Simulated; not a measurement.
# BaMg2N2: a trial structure relaxed, part 3 of 3

Aim: relax BaMg2N2 from this start, LiCu2P2 type (I4/mmm, No. 139), and see where it ends.

DFT r2SCAN, scalar-relativistic, plane waves, PAW.

## Step 4: Full relaxation

Contents of input.yaml:

```yaml
crystal:
  lattice:
    - [-1.8503196625, 1.8503196625, 5.7593572165]
    - [1.8503196625, -1.8503196625, 5.7593572165]
    - [1.8503196625, 1.8503196625, -5.7593572165]
  atoms:
    - { symbol: Ba, position: [0.0, 0.0, 0.0] }
    - { symbol: Mg, position: [0.75, 0.25, 0.5] }
    - { symbol: Mg, position: [0.25, 0.75, 0.5] }
    - { symbol: "N", position: [0.3387270923, 0.3387270923, 0.0] }
    - { symbol: "N", position: [0.6612729077, 0.6612729077, 0.0] }
basis:
  ecutwfc: 500
kpoints:
  mp_grid: { grid: [10, 10, 10] }
hamiltonian:
  xc: r2scan
scf:
  occupations: { method: gaussian, width: 0.02 }
output:
  forces: true
  stress: true
  eigenvalues: true
relax:
  adjacent_minimum: "off"
  f_tol: 0.01
  max_steps: 80
  cell: { stress_tol: 0.05 }
```

On the command line:

```bash
$ dft run input.yaml --threads 1 --pin off --max-ram 2560MiB --backend cpu --events-out ev --progress --plain --runs-dir out
```

The log of the run:

```text
Warning: RAYON_NUM_THREADS=1 ignored (pool sized by the plan → 1); use --threads N
basis.fft_grid_basis auto: the FFT boxes are laid along the combinations [[1, 0, 1], [0, 1, 1], [0, 0, 1]] of the cell's own vectors, 3.701, 3.701 and 6.326 Å long. The dense box has 27×27×48 points. Along the cell's own vectors, as sized, it would have 48×48×48, 3.16 times as many. Of the 16 symmetry operations that the crystal satisfies within crystal.symmetry.tolerance (time reversal apart; of a slab, those that keep its plane) the dense box along the cell's own vectors carries 16, and the one as laid loses 12 of those. basis.fft_grid_basis: typed keeps the cell's own vectors: state it where this run's energies or levels are differenced outside the engine with another run's, or held beside a run that keeps those vectors.
Engine: dft, aarch64-unknown-linux-gnu
Pseudopotentials: kind: paw
Pseudopotential: Ba, paw, valence charge 10, recommended cutoff 500 eV (meta_gga), Ba.paw
Pseudopotential: Mg, paw, valence charge 10, recommended cutoff 500 eV (meta_gga), Mg.paw
Pseudopotential: N, paw, valence charge 5, recommended cutoff 500 eV (meta_gga), N.paw
Functional definition: r2SCAN
  parameter k0 = 0.174
  parameter k1 = 0.065
  parameter a1 = 4.9479
  exchange = r2scan_x(k0 = k0, k1 = k1, a1 = a1)
  correlation = r2scan_c
Crystal: 5 atoms, lattice volume = 78.873 Å³
Basis set: ecut = 500 eV, 1993 PW (Γ), FFT grids on a1+a3, a2+a3, a3, exchange–correlation on 108×108×192 points (64 copies of the dense FFT grid, shifted against one another)
Bands: 25, of which v1, the nominal top of the filled ones, is band 20 counted from 1 (19 counted from 0)
Symmetry: 16 space group operations
Space group: I4/mmm (ITA 139), of the structure as read, at distance tolerance 4.3e-5 Å
k-points: 102 of 1000
Non-local potential: Ba, projectors of the file, l = 0: 3, l = 1: 2, l = 2: 2, l = 3: 2
Non-local potential: Mg, projectors of the file, l = 0: 3, l = 1: 2, l = 2: 1
Non-local potential: N, projectors of the file, l = 0: 2, l = 1: 2, l = 2: 1
PAW form: soft (Blöchl's): semilocal exchange-correlation on the pseudo side does not see the compensation charge
PAW frozen core: Ba, regenerated for the run's functional (the file was generated under x = pbe(κ = 0.804, μ = 0.2195149727645171), c = pbe(β = 0.06672455060314922))
PAW frozen core: Mg, regenerated for the run's functional (the file was generated under x = pbe(κ = 0.804, μ = 0.2195149727645171), c = pbe(β = 0.06672455060314922))
PAW frozen core: N, regenerated for the run's functional (the file was generated under x = pbe(κ = 0.804, μ = 0.2195149727645171), c = pbe(β = 0.06672455060314922))
PAW one-centre angular grid: Ba, 302 points (default); XC on 160 Gauss nodes
PAW one-centre angular grid: Mg, 302 points (default); XC on 224 Gauss nodes
PAW one-centre angular grid: N, 302 points (default); XC on 160 Gauss nodes
Initial density: superposition of atomic densities (neutral atoms: chi_scale 0, normalization atom), corrected by the library's trained network
Initial wavefunctions: pseudopotential atomic-orbital guess
Functional: x = r2scan, c = r2scan; τ floored in thin density (d = 2e-4 eV/Å³)
SCF iter   1: F=—  HF=-10590.550985 eV  |F-HF|=—  |Δ(HF+E_count)|=         —  Δρ=9.61e-3  dr2=1.24e-1  dr2_τ=1.52e-1  ethr=1.77e-3  ⟨swp⟩=8.9  Hψ=14676  notcnv=0
preconditioner: auto → Resta (q_TF=auto, 2.436 Å⁻¹)  ε∞=3.9  [insulator: Δε(μ)=2.107 eV  Ē_g=11.604 eV  σ=0.020 eV  W_gap=1.00  n_scr=24 (ndim 8)  ℏωp=19.6 eV  f_vac=0.000  D(μ)=0.00/eV (n_scr^D=0)  ε∞_Penn≈3.9]
SCF iter   2: F=—  HF=-10590.724523 eV  |F-HF|=—  |Δ(HF+E_count)|=   1.74e-1  Δρ=5.01e-3  dr2=1.53e-2  dr2_τ=1.77e-3  ethr=3.10e-4  ⟨swp⟩=3.3  Hψ=5636  notcnv=0  defer=102
SCF iter   3: F=—  HF=-10590.723362 eV  |F-HF|=—  |Δ(HF+E_count)|=   1.16e-3  Δρ=1.63e-3  dr2=2.27e-3  dr2_τ=2.17e-4  ethr=3.83e-5  ⟨swp⟩=3.2  Hψ=4166  notcnv=0  defer=102
SCF iter   4: F=—  HF=-10590.723195 eV  |F-HF|=—  |Δ(HF+E_count)|=   1.68e-4  Δρ=5.56e-4  dr2=1.75e-4  dr2_τ=3.11e-5  ethr=5.67e-6  ⟨swp⟩=2.5  Hψ=3580  notcnv=0  defer=102
SCF iter   5: F=—  HF=-10590.723198 eV  |F-HF|=—  |Δ(HF+E_count)|=   2.98e-6  Δρ=1.24e-4  dr2=1.42e-5  dr2_τ=6.52e-7  ethr=4.38e-7  ⟨swp⟩=2.0  Hψ=3183  notcnv=0  defer=102
SCF iter   6: F=—  HF=-10590.723202 eV  |F-HF|=—  |Δ(HF+E_count)|=   4.16e-6  Δρ=2.11e-5  dr2=2.32e-7  dr2_τ=2.51e-8  ethr=3.56e-8  ⟨swp⟩=2.0  Hψ=3628  notcnv=0  defer=102
SCF iter   7: F=-10590.723202 eV  HF=-10590.723202 eV  |F-HF|=5.45e-9  |Δ(HF+E_count)|=   2.67e-7  Δρ=5.01e-6  dr2=2.43e-8  dr2_τ=1.20e-9  ethr=2.50e-10  ⟨swp⟩=11.2  Hψ=13236  notcnv=0
SCF 1 converged in 7 iterations: F = -10590.723202 eV  dr2 = 2.43e-8
relax step   1: F+E_penalty+E_count = -10590.72320197 eV  Δ(F+E_penalty+E_count) = +0.000e0 eV  max|allowed force component| = 2.236e-2 eV/Å  Δτ_max = 0.0000 Å  P = +0.065 GPa  Ω = 78.873 Å³  (7 SCF iters, dr2 threshold 1.00e-7 eV, accepted)
Crystal: 5 atoms, lattice volume = 79.198 Å³
Initial density: handed on by an earlier stage of this run
Initial wavefunctions: those handed on with the density
iter 1 solved again at ethr=1.03e-7 eV; its pass at ethr=3.10e-3 eV (dr2=4.12e-5 eV) is discarded
SCF iter   1: F=—  HF=-10590.722717 eV  |F-HF|=—  |Δ(HF+E_count)|=         —  Δρ=2.63e-4  dr2=3.68e-5  dr2_τ=1.24e-3  ethr=1.03e-7  ⟨swp⟩=3.1  Hψ=16453  notcnv=0
preconditioner: auto → Resta (q_TF=auto, 2.435 Å⁻¹)  ε∞=3.9  [insulator: Δε(μ)=1.787 eV  Ē_g=11.453 eV  σ=0.020 eV  W_gap=1.00  n_scr=24 (ndim 8)  ℏωp=19.6 eV  f_vac=0.000  D(μ)=0.00/eV (n_scr^D=0)  ε∞_Penn≈3.9]
SCF iter   2: F=—  HF=-10590.723043 eV  |F-HF|=—  |Δ(HF+E_count)|=   3.26e-4  Δρ=1.59e-4  dr2=1.95e-5  dr2_τ=1.12e-6  ethr=9.20e-8  ⟨swp⟩=2.0  Hψ=4245  notcnv=0
SCF iter   3: F=—  HF=-10590.723046 eV  |F-HF|=—  |Δ(HF+E_count)|=   2.79e-6  Δρ=7.71e-5  dr2=4.25e-6  dr2_τ=5.14e-7  ethr=4.87e-8  ⟨swp⟩=2.0  Hψ=3300  notcnv=0
SCF iter   4: F=—  HF=-10590.723047 eV  |F-HF|=—  |Δ(HF+E_count)|=   1.21e-6  Δρ=1.97e-5  dr2=2.99e-7  dr2_τ=2.37e-8  ethr=1.06e-8  ⟨swp⟩=2.0  Hψ=3192  notcnv=0
SCF iter   5: F=-10590.723047 eV  HF=-10590.723047 eV  |F-HF|=7.50e-9  |Δ(HF+E_count)|=   1.81e-7  Δρ=1.09e-5  dr2=9.48e-8  dr2_τ=4.33e-9  ethr=3.06e-10  ⟨swp⟩=5.2  Hψ=10979  notcnv=0
SCF 2 converged in 5 iterations: F = -10590.723047 eV  dr2 = 9.48e-8
relax step   2: F+E_penalty+E_count = -10590.72304712 eV  Δ(F+E_penalty+E_count) = +1.548e-4 eV  max|allowed force component| = 2.314e-2 eV/Å  Δτ_max = 0.0054 Å  P = -0.115 GPa  Ω = 79.198 Å³  energy of the carried Pulay correction = -7.084e-5 eV  (5 SCF iters, dr2 threshold 1.22e-7 eV, rejected (line search))
Crystal: 5 atoms, lattice volume = 79.014 Å³
iter 1 solved again at ethr=2.72e-8 eV; its pass at ethr=3.10e-3 eV (dr2=1.09e-5 eV) is discarded
SCF iter   1: F=—  HF=-10590.723250 eV  |F-HF|=—  |Δ(HF+E_count)|=         —  Δρ=1.42e-4  dr2=1.02e-5  dr2_τ=3.77e-4  ethr=2.72e-8  ⟨swp⟩=3.0  Hψ=16315  notcnv=0
preconditioner: auto → Resta (q_TF=auto, 2.436 Å⁻¹)  ε∞=3.9  [insulator: Δε(μ)=1.792 eV  Ē_g=11.466 eV  σ=0.020 eV  W_gap=1.00  n_scr=24 (ndim 8)  ℏωp=19.6 eV  f_vac=0.000  D(μ)=0.00/eV (n_scr^D=0)  ε∞_Penn≈3.9]
SCF iter   2: F=—  HF=-10590.723321 eV  |F-HF|=—  |Δ(HF+E_count)|=   7.09e-5  Δρ=8.71e-5  dr2=5.90e-6  dr2_τ=2.91e-7  ethr=2.55e-8  ⟨swp⟩=2.0  Hψ=3820  notcnv=0
SCF iter   3: F=—  HF=-10590.723318 eV  |F-HF|=—  |Δ(HF+E_count)|=   2.22e-6  Δρ=4.16e-5  dr2=1.21e-6  dr2_τ=1.57e-7  ethr=1.48e-8  ⟨swp⟩=2.0  Hψ=3304  notcnv=0
SCF iter   4: F=—  HF=-10590.723318 eV  |F-HF|=—  |Δ(HF+E_count)|=   5.24e-8  Δρ=1.05e-5  dr2=8.11e-8  dr2_τ=8.70e-9  ethr=3.01e-9  ⟨swp⟩=2.0  Hψ=3204  notcnv=0
SCF iter   5: F=—  HF=-10590.723318 eV  |F-HF|=—  |Δ(HF+E_count)|=   5.43e-8  Δρ=6.03e-6  dr2=2.80e-8  dr2_τ=1.33e-9  ethr=2.03e-10  ⟨swp⟩=2.0  Hψ=3709  notcnv=0
SCF iter   6: F=—  HF=-10590.723318 eV  |F-HF|=—  |Δ(HF+E_count)|=   8.49e-9  Δρ=1.23e-6  dr2=1.57e-9  dr2_τ=6.49e-11  ethr=7.01e-11  ⟨swp⟩=2.0  Hψ=3286  notcnv=0
SCF iter   7: F=—  HF=-10590.723318 eV  |F-HF|=—  |Δ(HF+E_count)|=  1.96e-10  Δρ=2.73e-7  dr2=8.17e-11  dr2_τ=2.76e-12  ethr=3.94e-12  ⟨swp⟩=2.0  Hψ=3238  notcnv=0
SCF iter   8: F=-10590.723318 eV  HF=-10590.723318 eV  |F-HF|=0.00e0  |Δ(HF+E_count)|=  7.28e-12  Δρ=9.56e-8  dr2=8.98e-12  dr2_τ=3.39e-13  ethr=1.00e-12  ⟨swp⟩=4.0  Hψ=8972  notcnv=0
SCF 3 converged in 8 iterations: F = -10590.723318 eV  dr2 = 8.98e-12
relax step   3: F+E_penalty+E_count = -10590.72331834 eV  Δ(F+E_penalty+E_count) = -1.164e-4 eV  max|allowed force component| = 1.481e-3 eV/Å  Δτ_max = 0.0024 Å  P = -0.011 GPa  Ω = 79.014 Å³  energy of the carried Pulay correction = -3.075e-5 eV  (8 SCF iters, accepted)
Initial wavefunctions: pseudopotential atomic-orbital guess (no wavefunctions were taken with the density)
iter 1 solved again at ethr=5.89e-6 eV; its pass at ethr=3.10e-3 eV (dr2=2.35e-3 eV) is discarded
SCF iter   1: F=—  HF=-10590.723343 eV  |F-HF|=—  |Δ(HF+E_count)|=         —  Δρ=8.41e-6  dr2=5.10e-9  dr2_τ=2.49e-9  ethr=5.89e-6  ⟨swp⟩=2.1  Hψ=19515  notcnv=0
eigensolver tolerance schedule: the retry pair's looser diagonalisation over-reported the residual by 461769.72 of it (diagonalisation noise at an unbounded share of the residual, at the tolerance the schedule requests for it); recorded, not acted on — ethr = c·dr2/N_el stays at c = 1.0e-1
preconditioner: auto → Resta (q_TF=auto, 2.436 Å⁻¹)  ε∞=3.9  [insulator: Δε(μ)=1.793 eV  Ē_g=11.465 eV  σ=0.020 eV  W_gap=1.00  n_scr=24 (ndim 8)  ℏωp=19.6 eV  f_vac=0.000  D(μ)=0.00/eV (n_scr^D=0)  ε∞_Penn≈3.9]
SCF iter   2: F=—  HF=-10590.723346 eV  |F-HF|=—  |Δ(HF+E_count)|=   2.79e-6  Δρ=4.72e-6  dr2=4.88e-9  dr2_τ=5.65e-9  ethr=1.27e-11  ⟨swp⟩=4.0  Hψ=7508  notcnv=0
SCF iter   3: F=—  HF=-10590.723346 eV  |F-HF|=—  |Δ(HF+E_count)|=   4.07e-8  Δρ=3.56e-6  dr2=9.27e-10  dr2_τ=3.39e-9  ethr=1.22e-11  ⟨swp⟩=2.0  Hψ=3106  notcnv=0
SCF iter   4: F=—  HF=-10590.723346 eV  |F-HF|=—  |Δ(HF+E_count)|=   9.51e-8  Δρ=6.37e-7  dr2=9.94e-11  dr2_τ=1.02e-10  ethr=2.32e-12  ⟨swp⟩=2.0  Hψ=3764  notcnv=0
SCF iter   5: F=-10590.723346 eV  HF=-10590.723346 eV  |F-HF|=3.27e-11  |Δ(HF+E_count)|=   2.32e-9  Δρ=2.04e-7  dr2=2.44e-11  dr2_τ=4.46e-12  ethr=1.00e-12  ⟨swp⟩=4.2  Hψ=8989  notcnv=0
SCF 4 converged in 5 iterations: F = -10590.723346 eV  dr2 = 2.44e-11
relax step   4: F+E_penalty+E_count = -10590.72334586 eV  Δ(F+E_penalty+E_count) = -2.752e-5 eV  max|allowed force component| = 1.491e-3 eV/Å  Δτ_max = 0.0000 Å  P = -0.011 GPa  Ω = 79.014 Å³  stress off target by 1.18e-2 GPa  SCF on the basis re-selected at this cell (its energy is not comparable with the rows above)  (5 SCF iters)
basis re-selected at this cell: Δ(F+E_penalty+E_count) = -2.752e-5 eV, ΔP = -0.000 GPa vs the last step (what re-selecting the basis moved, of the pressure what is left beyond the Pulay correction that the steps carried, after the strain that the cell walked since its last selection, with what the two solves' SCF thresholds leave and, on support functions, any second-order correction that the steps lacked; it is no measure of the basis error at this ecutwfc). This SCF's stress stands 1.18e-2 GPa from its target on what of the cell is left free (relax.cell.stress_tol is 5.00e-2 GPa) and its largest allowed force component is 1.49e-3 eV/Å (relax.f_tol is 1.00e-2 eV/Å): within both
SCF converged after 5 iterations
Free energy (F): -10590.723346 eV
Harris-Foulkes:  -10590.723346 eV  (|F-HF|=3.27e-11)
Internal energy: -10590.723346 eV  (E = F + TS)
E sigma→0 (E₀):  -10590.723346 eV
Fermi energy:    9.577286 eV
--- Per-component energies (eV) ---
  E_band       = -656.768743
  E_kinetic    = 582.237527
  E_local      = -4160.613820  (includes V_loc(G=0)·N_el)
  E_nonlocal   = 335.838127
  E_hartree    = 1559.169203
  E_xc         = -334.558066
  E_vxc        = -401.079211  (∫ρ·V_xc dr)
  E_paw        = -6097.888027  (= ΣΔE_a)
  E_vpaw       = -154.077819  (= ΣTr[D̂ρ^β])
  E_aug_tail   = 0.000035  (compensation charges beyond the density's cutoff)
  E_vtau       = 22.588023  (kinetic-family band-sum trace: ∫τ·v_τ [+ j·A + Jᵃ·Aᵃ] dr)
  E_ewald      = -2474.867194
  E_core_change = -0.041130  (= ΣΔE_core)
  E_smearing   = -0.000000  (= −TS)
  E_closure    = 0.000000  (closes the sum)
  Σ components = -10590.723346   (vs F -10590.723346, Δ=0.00e0)
--- Forces (eV/Å), atoms counted from 1 ---
  atom   1  Ba    -0.00000000    -0.00000000     0.00000000
  atom   2  Mg     0.00000000     0.00000000     0.00000000
  atom   3  Mg     0.00000000    -0.00000000    -0.00000000
  atom   4  N     -0.00000000     0.00000000    -0.00149059
  atom   5  N      0.00000000     0.00000000     0.00149059
  max |Σ_I F_I| component: 1.73e-18 eV/Å
--- Stress (GPa, compression-positive) ---
       -0.011788      -0.000000      -0.000000
       -0.000000      -0.011788       0.000000
       -0.000000      -0.000000      -0.010035
  P = ⅓ Tr σ = -0.0112 GPa (-0.112 kbar)
--- Band table (eV; the first three rows and the last of 102) ---
  k-point 0: bands = ["-67.4943", "-67.4662", "-32.6502", "-32.6502", "-32.6353", "-32.6001", "-32.5271", "-32.5271", "-19.6279", "-5.0403", "-4.8271", "-3.8388", "-3.8388", "-3.0790", "6.0895", "7.0414", "7.0414", "8.2720", "8.4574", "8.4574", "10.5613", "11.3633", "12.7951", "14.5256", "15.1727"]
  k-point 1: bands = ["-67.4929", "-67.4675", "-32.6527", "-32.6372", "-32.6334", "-32.6017", "-32.5413", "-32.5257", "-19.6041", "-4.9548", "-4.8668", "-3.9464", "-3.8103", "-3.1809", "6.2016", "6.8085", "7.0616", "7.9630", "8.3221", "8.3311", "11.0486", "11.9918", "13.0435", "14.5703", "14.8220"]
  k-point 2: bands = ["-67.4893", "-67.4709", "-32.6591", "-32.6287", "-32.6058", "-32.6030", "-32.5786", "-32.5222", "-19.5416", "-4.9463", "-4.7264", "-4.2142", "-3.7422", "-3.4260", "6.0474", "6.2658", "6.9665", "7.6424", "8.1042", "8.5726", "12.2950", "12.5191", "13.7865", "13.9169", "14.4930"]
  k-point 101: bands = ["-67.4943", "-67.4662", "-32.6502", "-32.6502", "-32.6353", "-32.6001", "-32.5271", "-32.5271", "-19.6261", "-5.6835", "-3.8407", "-3.8407", "-3.7175", "-3.4730", "6.9654", "7.0136", "7.2756", "7.2756", "8.2015", "8.2015", "10.4734", "10.6423", "13.8463", "14.3129", "15.4629"]
--- Relaxed structure (3 steps of the walk, 2 accepted, 1 SCFs on fresh bases) ---
  F+E_penalty+E_count = -10590.72334586 eV   max|allowed force component| = 1.491e-3 eV/Å   (the final SCF, on the basis selected at the relaxed cell)
  cell:  # Å, volume = 79.0136 Å³
    - [-1.8503828687180823, 1.8503828687180823, 5.7692423532502595]
    - [1.8503828687180823, -1.8503828687180823, 5.7692423532502595]
    - [1.8503828687180823, 1.8503828687180823, -5.7692423532502595]
  atoms:
    - { symbol: Ba, position: [-1.0164681267962581e-38, -1.5856902778021628e-36, -1.5958549590701254e-36] }
    - { symbol: Mg, position: [0.75, 0.25000000000000006, 0.5] }
    - { symbol: Mg, position: [0.25000000000000006, 0.75, 0.5] }
    - { symbol: N, position: [0.3385165165134315, 0.3385165165134315, 3.3543448184276522e-37] }
    - { symbol: N, position: [0.6614834834865684, 0.6614834834865684, 7.4202173256126855e-37] }
```

Wall time 1.7 min (1 thread of Arm Neoverse V2, shared host); peak memory 0.76 GiB.

Step by step:

```
step  E - E(step 1) (eV/cell)  largest force component (eV/Å)  pressure (GPa)  volume (Å³)
   1                   0.0000                          0.0224            0.07        78.87
   2                   0.0002                          0.0231           -0.12        79.20
   3                  -0.0001                          0.0015           -0.01        79.01
   4                  -0.0001                          0.0015           -0.01        79.01
```

Step 1 is the start. Step 4 repeats the geometry before it on a plane-wave basis chosen anew for that cell, so its energy need not be comparable with the rows above. Step 2 was tried and not accepted.

Lengths and angles in the start's conventional setting:

|  | before | after | change |
| --- | --- | --- | --- |
| a (Å) | 3.701 | 3.701 | 0.0 % |
| b (Å) | 3.701 | 3.701 | 0.0 % |
| c (Å) | 11.519 | 11.538 | +0.2 % |
| volume (Å³/atom) | 15.77 | 15.80 | +0.2 % |
| shortest distance (Å) | 2.114 | 2.114 | 0.0 % |
| space group (0.01 Å) | I4/mmm | I4/mmm | same |

The run keeps the 16 symmetry operations of the start, so it could not have lowered the symmetry.

## Step 5: Results

What follows sums up all 3 parts. Changes of volume or cell count from the first structure of part 1.

Formation energies count from the elements, computed with the same settings in runs not shown here.

```
                          quantity                                                                       value
               cell (conventional)  a = 3.701 Å, b = 3.701 Å, c = 11.538 Å, α = 90.00°, β = 90.00°, γ = 90.00°
                       space group                                                            I4/mmm (No. 139)
                            volume                                                               15.80 Å³/atom
                   gap on the mesh                                                                     1.79 eV
formation energy from the elements                                                              -0.766 eV/atom
```

In words: The space group stayed I4/mmm, and from the first guess the volume went from 16.19 to 15.80 Å³/atom. With -0.77 eV/atom it lies under the elements, which doesn't yet make it stable against other compounds of them.

These are semilocal Kohn-Sham gaps, which aren't the measured quantity. Such gaps usually fall short of the measured ones.
